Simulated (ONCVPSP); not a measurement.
**An ONCV potential for Cu, from input to tests**

Do these settings give a usable potential? It is generated, then checked for transferability, scattering, ghosts and hardness.

Method: ONCVPSP 4.0.1.1 (patched build), PBE, scalar-relativistic.

## Step 1: The design

The settings as typed:

```json
{
  "element": "copper (Cu, Z = 29)",
  "type": "optimised norm-conserving Vanderbilt (ONCV)",
  "frozen core": "[Ne]",
  "valence charge": "19",
  "reference configuration": "3s2 3p6 3d10 4s1",
  "partial waves": "3s+4s: rc 0.95 bohr, ncon 3, nbas 6, qcut 11.2 1/bohr, 2 projectors; 3p: rc 0.85 bohr, ncon 4, nbas 8, qcut 14.2 1/bohr, 3 projectors, debl 3.1 Ha; 3d: rc 1.10 bohr, ncon 5, nbas 9, qcut 15.4 1/bohr, 2 projectors, debl 3.6 Ha",
  "local potential": "polynomial inside 0.55 bohr (lpopt 5, dvloc0 -1 Ha)",
  "core correction": "Teter function, fcfact 5.75, rcfact 1.75"
}
```

## Step 2: Generation

Input file Cu.dat:

```
# ATOM AND REFERENCE CONFIGURATION
# atsym  z   nc   nv     iexc    psfile
  Cu 29.00    3    4        4      upf
#
#   n    l    f
    1    0    2.00
    2    0    2.00
    2    1    6.00
    3    0    2.00
    3    1    6.00
    3    2   10.00
    4    0    1.00
#
# PSEUDOPOTENTIAL AND OPTIMIZATION
# lmax
    2
#
#   l,   rc,      ep,       ncon, nbas, qcut
    0    0.95    0.00    3    6   11.20
    1    0.85    0.00    4    8   14.20
    2    1.10    0.00    5    9   15.40
#
# LOCAL POTENTIAL
# lloc, lpopt,  rc(5),   dvloc0
    4    5    0.55   -1.00
#
# VANDERBILT-KLEINMAN-BYLANDER PROJECTORs
# l, nproj, debl
    0    2    1.00
    1    3    3.10
    2    2    3.60
#
# MODEL CORE CHARGE
# icmod, fcfact, rcfact
    3    5.75    1.75
#
# LOG DERIVATIVE ANALYSIS
# epsh1, epsh2, depsh
   -6.00    5.00    0.04
#
# OUTPUT GRID
# rlmax, drl
    6.00    0.01
#
# TEST CONFIGURATIONS
# ncnf
    4
# nvcnf
#   n    l    f
    4
    3    0    2.00
    3    1    6.00
    3    2   10.00
    4    0    0.00
#
    4
    3    0    2.00
    3    1    6.00
    3    2    9.00
    4    0    0.00
#
    4
    3    0    2.00
    3    1    6.00
    3    2    8.00
    4    0    0.00
#
    4
    3    0    2.00
    3    1    5.00
    3    2   10.00
    4    0    1.00
#
```

Started as:

```console
oncvpsp.x < Cu.dat > Cu.out
```

Output in Cu.out (without the consistency checks and plot data):

```text
ONCVPSP  (Optimized Norm-Conservinng Vanderbilt PSeudopotential)
scalar-relativistic version 4.0.1.1, modified

#   n    l    f        energy (Ha)
    1    0    2.00    -3.2527452E+02
    2    0    2.00    -3.9045224E+01
    2    1    6.00    -3.3698282E+01
    3    0    2.00    -4.2152924E+00
    3    1    6.00    -2.6512387E+00
    3    2   10.00    -1.8516466E-01
    4    0    1.00    -1.6941097E-01

Reference configufation results
  iterations    31
  all-electron total energy (Ha)   -1.65484922D+03

Begin loop to  construct optimized pseudo wave functions
and semi-local pseudopoentials for all angular momenta

Calculating optimized projector #   1

 for l=   0

    Fraction of norm inside rc  0.827054
    Optimizing pswf for qcut=  11.20 a_B^-1,  ecut=  62.67 Ha
    Residual kinetic energy error=  4.69D-05 Ha

    Energy error per electron        Cutoff
         Ha          eV             Ha
         0.01000     0.27211       40.13
         0.00100     0.02721       50.51
         0.00010     0.00272       59.21
         0.00001     0.00027      124.07

Calculating optimized projector #   2

 for l=   0

    Fraction of norm inside rc  0.022015
    Optimizing pswf for qcut=  11.20 a_B^-1,  ecut=  62.67 Ha
    Residual kinetic energy error=  7.38D-06 Ha

    Energy error per electron        Cutoff
         Ha          eV             Ha
         0.01000     0.27211       23.20
         0.00100     0.02721       41.43
         0.00010     0.00272       52.42
         0.00001     0.00027       61.50

   Wellstate for l =  1  n =  4
     eigenvalue =   0.4488
     asymptotic potential =   0.9488
     half-point radius =  2.7525

   Wellstate for l =  1  n =  5
     eigenvalue =   3.5488
     asymptotic potential =   4.0488
     half-point radius =  2.2352

Calculating optimized projector #   1

 for l=   1

    Fraction of norm inside rc  0.684202
    Optimizing pswf for qcut=  14.19 a_B^-1,  ecut= 100.62 Ha
    Residual kinetic energy error=  8.98D-06 Ha

    Energy error per electron        Cutoff
         Ha          eV             Ha
         0.01000     0.27211       33.62
         0.00100     0.02721       61.10
         0.00010     0.00272       83.94
         0.00001     0.00027      100.24

Calculating optimized projector #   2

 for l=   1

    Fraction of norm inside rc  0.044399
    Optimizing pswf for qcut=  14.19 a_B^-1,  ecut= 100.62 Ha
    Residual kinetic energy error=  1.73D-06 Ha

    Energy error per electron        Cutoff
         Ha          eV             Ha
         0.01000     0.27211       26.32
         0.00100     0.02721       36.03
         0.00010     0.00272       68.88
         0.00001     0.00027       89.21

Calculating optimized projector #   3

 for l=   1

    Fraction of norm inside rc  0.039975
    Optimizing pswf for qcut=  14.19 a_B^-1,  ecut= 100.62 Ha
    Residual kinetic energy error=  4.91D-06 Ha

    Energy error per electron        Cutoff
         Ha          eV             Ha
         0.01000     0.27211       29.65
         0.00100     0.02721       39.48
         0.00010     0.00272       76.84
         0.00001     0.00027       95.23

   Wellstate for l =  2  n =  5
     eigenvalue =   3.4148
     asymptotic potential =   3.9148
     half-point radius =  2.6703

Calculating optimized projector #   1

 for l=   2

    Fraction of norm inside rc  0.656425
    Optimizing pswf for qcut=  15.41 a_B^-1,  ecut= 118.72 Ha
    Residual kinetic energy error=  1.99D-05 Ha

    Energy error per electron        Cutoff
         Ha          eV             Ha
         0.01000     0.27211       77.92
         0.00100     0.02721       92.79
         0.00010     0.00272      105.48
         0.00001     0.00027      381.53

Calculating optimized projector #   2

 for l=   2

    Fraction of norm inside rc  0.068851
    Optimizing pswf for qcut=  15.41 a_B^-1,  ecut= 118.72 Ha
    Residual kinetic energy error=  8.72D-06 Ha

    Energy error per electron        Cutoff
         Ha          eV             Ha
         0.01000     0.27211       74.79
         0.00100     0.02721       92.66
         0.00010     0.00272      106.23
         0.00001     0.00027      118.23

Construct Vanderbilt / Kleinmman-Bylander projectors

B matrix Hermiticity error, ll=   0
   1   2    4.4387E-04

  Orthonormal projector coefficients  3.4234E+01  4.1230E+00

B matrix Hermiticity error, ll=   1
   1   2    4.4379E-04
   1   3   -9.8038E-04
   2   3    1.5798E-04

  Orthonormal projector coefficients  2.3629E+01  5.8141E+00  1.6934E+00

B matrix Hermiticity error, ll=   2
   1   2   -4.1280E-04

  Orthonormal projector coefficients -7.3036E+00 -4.9388E+00

Model core correction analysis
  based on d2Exc/dn_idn_j

d2excae - all-electron derivatives

   -4.338144D-02   -4.014180D-02   -2.757816D-02   -1.541291D-03
   -4.014198D-02   -3.848482D-02   -2.725529D-02   -1.864240D-03
   -2.757852D-02   -2.725551D-02   -2.460790D-02   -7.274296D-03
   -1.541147D-03   -1.863896D-03   -7.272240D-03   -3.482237D-02

d2excps - pseudofunction derivatives with no core correction

   -4.470625D-02   -4.098705D-02   -3.027782D-02   -1.679011D-03
   -4.098725D-02   -3.910279D-02   -2.996990D-02   -1.926349D-03
   -3.027827D-02   -2.997007D-02   -2.605117D-02   -7.364887D-03
   -1.678692D-03   -1.926004D-03   -7.362833D-03   -3.483299D-02

rms 2nd derivative error    1.479565E-03

rmatch, rhocmatch    0.3521   76.4475

Teter function model core charge with specified parameters

d2excps - pseudofunction derivatives with core correction

   -3.558316D-02   -3.445381D-02   -2.608116D-02   -1.216418D-03
   -3.445383D-02   -3.377946D-02   -2.626098D-02   -1.600823D-03
   -2.608132D-02   -2.626111D-02   -2.331383D-02   -7.159461D-03
   -1.216254D-03   -1.600468D-03   -7.157403D-03   -3.480951D-02

rms 2nd derivative error    3.124232E-03

Pseudoatom total energy -196.927176

Diagnostic tests using Vanderbilt-Kleinman-Bylander pseudopotentials
  1 or more projectors used as specified by nproj input data

   l    rcore       rmatch      e in        delta e   norm test  slope test

   0   0.9503571   0.9792120  -4.2152924   0.0000346   1.0002353   1.0002649
   0   0.9503571   0.9792120  -0.1694110   0.0000086   1.0001015   1.0000952

   1   0.8533421   0.8792514  -2.6512387  -0.0000534   1.0002164   1.0002766
   1   0.8533421   0.8792514   0.4487613   0.0000324   1.0004971   1.0004971
   1   0.8533421   0.8792514   3.5487613   0.0001131   1.0006859   1.0006859

   2   1.1036626   1.1371722  -0.1851647  -0.0000052   1.0001208   1.0001242
   2   1.1036626   1.1371722   3.4148353   0.0000708   1.0003686   1.0003686

 Testing for bound ghosts
   n   l    E NL Schr. Eq   E Basis Diag.   E Cutoff

   1   0       -4.215258       -4.215188    140.81
   2   0       -0.169402        0.379599    140.81

   2   1       -2.651292       -2.648886    542.33

   3   2       -0.185170       -0.169756    363.70

 Testing for highly-localized positive-energy ghosts
       l    <radius>/rc     E Basis Diag.   E Cutoff

       0        0.704471       17.105125    140.81  WARNING - GHOST(+)

Test configuration 0

   n   l     f        eae           eps        diff
   1   0  2.0000 -325.27451999
   2   0  2.0000  -39.04522397
   2   1  6.0000  -33.69828223
   3   0  2.0000   -4.21529237   -4.21525774    3.46D-05
   3   1  6.0000   -2.65123870   -2.65129205   -5.34D-05
   3   2 10.0000   -0.18516466   -0.18516987   -5.21D-06
   4   0  1.0000   -0.16941097   -0.16940241    8.56D-06

    Total energies and differences
      AE_ref= -1.65484922D+03  AE_tst= -1.65484922D+03  dif=  0.00D+00
      PS_ref= -1.96927176D+02  PS_tst= -1.96927176D+02  dif=  1.25D-12
      PSP excitation error= -1.25D-12

Test configuration 1

   n   l     f        eae           eps        diff
   1   0  2.0000 -325.59186900
   2   0  2.0000  -39.35290449
   2   1  6.0000  -34.00678728
   3   0  2.0000   -4.53200588   -4.53159454    4.11D-04
   3   1  6.0000   -2.96913099   -2.96880046    3.31D-04
   3   2 10.0000   -0.50194273   -0.50196080   -1.81D-05

    Total energies and differences
      AE_ref= -1.65484922D+03  AE_tst= -1.65454971D+03  dif=  3.00D-01
      PS_ref= -1.96927176D+02  PS_tst= -1.96627744D+02  dif=  2.99D-01
      PSP excitation error=  8.15D-05

Test configuration 2

   n   l     f        eae           eps        diff
   1   0  2.0000 -326.21755518
   2   0  2.0000  -39.99094519
   2   1  6.0000  -34.64342349
   3   0  2.0000   -5.15541721   -5.15541925   -2.04D-06
   3   1  6.0000   -3.58743895   -3.58757130   -1.32D-04
   3   2  9.0000   -1.08881248   -1.08883130   -1.88D-05

    Total energies and differences
      AE_ref= -1.65484922D+03  AE_tst= -1.65376575D+03  dif=  1.08D+00
      PS_ref= -1.96927176D+02  PS_tst= -1.95843695D+02  dif=  1.08D+00
      PSP excitation error= -1.23D-05

Test configuration 3

psatom: WARNING lschvkbb convergence error n,l,iter=   3   2   3
ea(ii),et,emin,emax -1.851699E-01 -2.036869E-01 -2.036869E-01 -2.036869E-01
run_config: WARNING for fully non-local PS atom, stg. 1
 WARNING no output for configuration 4

Test configuration 4

   n   l     f        eae           eps        diff
   1   0  2.0000 -326.01809516
   2   0  2.0000  -39.66522492
   2   1  6.0000  -34.33140229
   3   0  2.0000   -4.79498349   -4.79410602    8.77D-04
   3   1  5.0000   -3.22613340   -3.22392894    2.20D-03
   3   2 10.0000   -0.72294243   -0.72357415   -6.32D-04
   4   0  1.0000   -0.50316827   -0.50286158    3.07D-04

    Total energies and differences
      AE_ref= -1.65484922D+03  AE_tst= -1.65192630D+03  dif=  2.92D+00
      PS_ref= -1.96927176D+02  PS_tst= -1.94004369D+02  dif=  2.92D+00
      PSP excitation error=  1.15D-04
```

Wall time 4.1 s (1 thread of Neoverse-V2, shared host).

All-electron and pseudo partial waves u(r) = r·R(r), from the program's wave files:

```csv
r (bohr),3d AE,3d PS,3s AE,3s PS
0.055,0.0255,0.0049,0.1663,0.1116
0.110,0.1267,0.0368,-0.4922,0.2286
0.165,0.2792,0.1140,-0.7053,0.3549
0.220,0.4448,0.2409,-0.5029,0.4915
0.275,0.5981,0.4063,-0.1034,0.6360
0.330,0.7262,0.5880,0.3293,0.7824
0.385,0.8253,0.7601,0.7064,0.9226
0.440,0.8962,0.9002,0.9926,1.0475
0.495,0.9416,0.9951,1.1827,1.1483
0.550,0.9653,1.0422,1.2869,1.2181
0.605,0.9719,1.0493,1.3231,1.2538
0.660,0.9655,1.0281,1.3078,1.2547
0.715,0.9495,0.9916,1.2568,1.2237
0.770,0.9266,0.9502,1.1826,1.1662
0.825,0.8991,0.9097,1.0950,1.0890
0.880,0.8687,0.8723,1.0012,0.9999
0.935,0.8367,0.8374,0.9063,0.9061
0.990,0.8039,0.8039,0.8139,0.8137
1.045,0.7710,0.7709,0.7260,0.7258
1.100,0.7386,0.7385,0.6441,0.6440
1.155,0.7068,0.7067,0.5689,0.5688
1.210,0.6760,0.6759,0.5005,0.5004
1.265,0.6463,0.6462,0.4390,0.4388
1.320,0.6177,0.6177,0.3839,0.3838
1.375,0.5904,0.5903,0.3349,0.3349
1.430,0.5643,0.5642,0.2916,0.2916
```

Densities times 4π (e/bohr³); a dash where the program caps the true core:

```csv
r (bohr),pseudo valence,true core,model core
0.055,9.839,–,428.5
0.165,24.71,–,349.9
0.275,55.68,279.2,231.2
0.385,81.83,43.17,121.4
0.495,82.54,6.017,48.9
0.605,63.68,0.8123,14.18
0.715,41.97,0.1077,2.566
0.825,25.88,0.01433,0.189
0.935,15.8,0.001912,0.0006044
1.045,9.734,0.0002574,0.008846
1.155,6.105,3.529e-05,0.001492
1.265,3.924,4.845e-06,0.0001101
1.375,2.599,7.255e-07,0.0003878
```

## Step 3: The configuration tests of the same run

1 test gave no usable energy difference (3s2 3p6 3d8 4s0).

The tests as a table, with energies relative to 3s2 3p6 3d10 4s1.

```tsv
valence configuration	charge	ΔE all-electron (eV)	error AE − PS (meV)
3s2 3p6 3d10 4s0	+1	8.150	+2.2
3s2 3p6 3d9 4s0	+2	29.483	-0.3
3s2 3p5 3d10 4s1	+1	79.537	+3.1
```

## Step 4: Does it scatter like the atom?

Taken from the files of the generation run. The phase is arctan(r·R′/R) of the radial function R, unwrapped, with energies in Ha. A pole is an energy at which the radial function vanishes at the test radius. The pseudo phase is shifted by a multiple of π to meet the all-electron one at the reference energy. Levels narrower than the energy grid can be missing from the poles. The last column is the largest difference on the grid between −0.5 and +0.5 Ha.

```tsv
channel	radius (bohr)	reference (Ha)	poles AE	poles PS	window around the reference with phases within 0.05 rad (Ha)	largest difference near zero (rad)
s	0.96	-0.17	-1.53	-1.53	the whole range	0.000
p	0.86	-2.65	1.93	1.93	the whole range	0.000
d	1.12	-0.19	1.31	1.31	the whole range	0.000
```

Phases (rad) along the scan:

```csv
E (Ha),s AE,s PS,p AE,p PS
-5.96,-0.422,-0.422,0.257,0.257
-5.40,-0.797,-0.797,-0.024,-0.024
-4.84,-1.054,-1.054,-0.331,-0.331
-4.28,-1.221,-1.221,-0.615,-0.615
-3.72,-1.336,-1.336,-0.844,-0.844
-3.16,-1.418,-1.418,-1.016,-1.016
-2.60,-1.481,-1.481,-1.145,-1.145
-2.04,-1.532,-1.532,-1.243,-1.243
-1.48,-1.574,-1.574,-1.318,-1.318
-0.92,-1.611,-1.611,-1.379,-1.379
-0.36,-1.644,-1.644,-1.429,-1.429
0.20,-1.675,-1.675,-1.471,-1.471
0.76,-1.706,-1.706,-1.507,-1.507
1.32,-1.736,-1.736,-1.539,-1.539
1.88,-1.767,-1.767,-1.568,-1.568
2.44,-1.800,-1.800,-1.595,-1.595
3.00,-1.836,-1.836,-1.620,-1.620
3.56,-1.877,-1.877,-1.645,-1.645
4.12,-1.923,-1.924,-1.668,-1.668
4.68,-1.980,-1.981,-1.692,-1.692
```

## Step 5: Convergence and ghost test

From the same output: the cutoffs (Ha) at which the residual kinetic energy of the hardest occupied pseudo-wave falls to 1 and 0.1 mHa per electron are 93 Ha and 105 Ha.

The program's own ghost test: no bound ghost flagged; GHOST(+) flagged for s at 465.5 eV.

Cutoff (Ha) at which the first wave of each channel reaches a given error (Ha per electron):

```csv
error,s,p,d
1.0e-02,40.1,33.6,77.9
3.2e-03,45.7,38.5,85.7
1.0e-03,50.5,61.1,92.8
3.2e-04,54.9,75.0,99.2
1.0e-04,59.2,83.9,105.5
3.2e-05,79.3,91.4,112.7
1.0e-05,124.1,100.2,381.5
```

## Step 6: What came out

| quantity | value |
| --- | --- |
| cutoffs for 1 and 0.1 mHa per electron, occupied waves | 93 Ha and 105 Ha |
| bound ghosts | none found |
| GHOST(+) flags | s at 465 eV |
| largest test error (AE − PS) | +3.1 meV, for 3s2 3p5 3d10 4s1 (1 test unsolved) |
| largest phase difference near zero energy, channels read | 0.000 rad |
| rms error of d²Exc/dn², without and with the model core | 1.48 and 3.12 mHa |

What this shows: By total energies transferability is very good where solved: the largest error is 3.1 meV on 79.5 eV, for 3s2 3p5 3d10 4s1. Of the tests 1 gave no usable energy difference, which is a warning in itself. The potential is very hard: the looser tolerance needs 93 Ha. At the looser tolerance the 3d wave is the slowest; 3p needs 61 Ha. The program's ghost test flags no bound state. Near zero energy the phases of the channels with partial waves agree within 0.001 rad. The program also flags highly localised states, GHOST(+) (s). These are tests on the free atom; a crystal test is still owed.
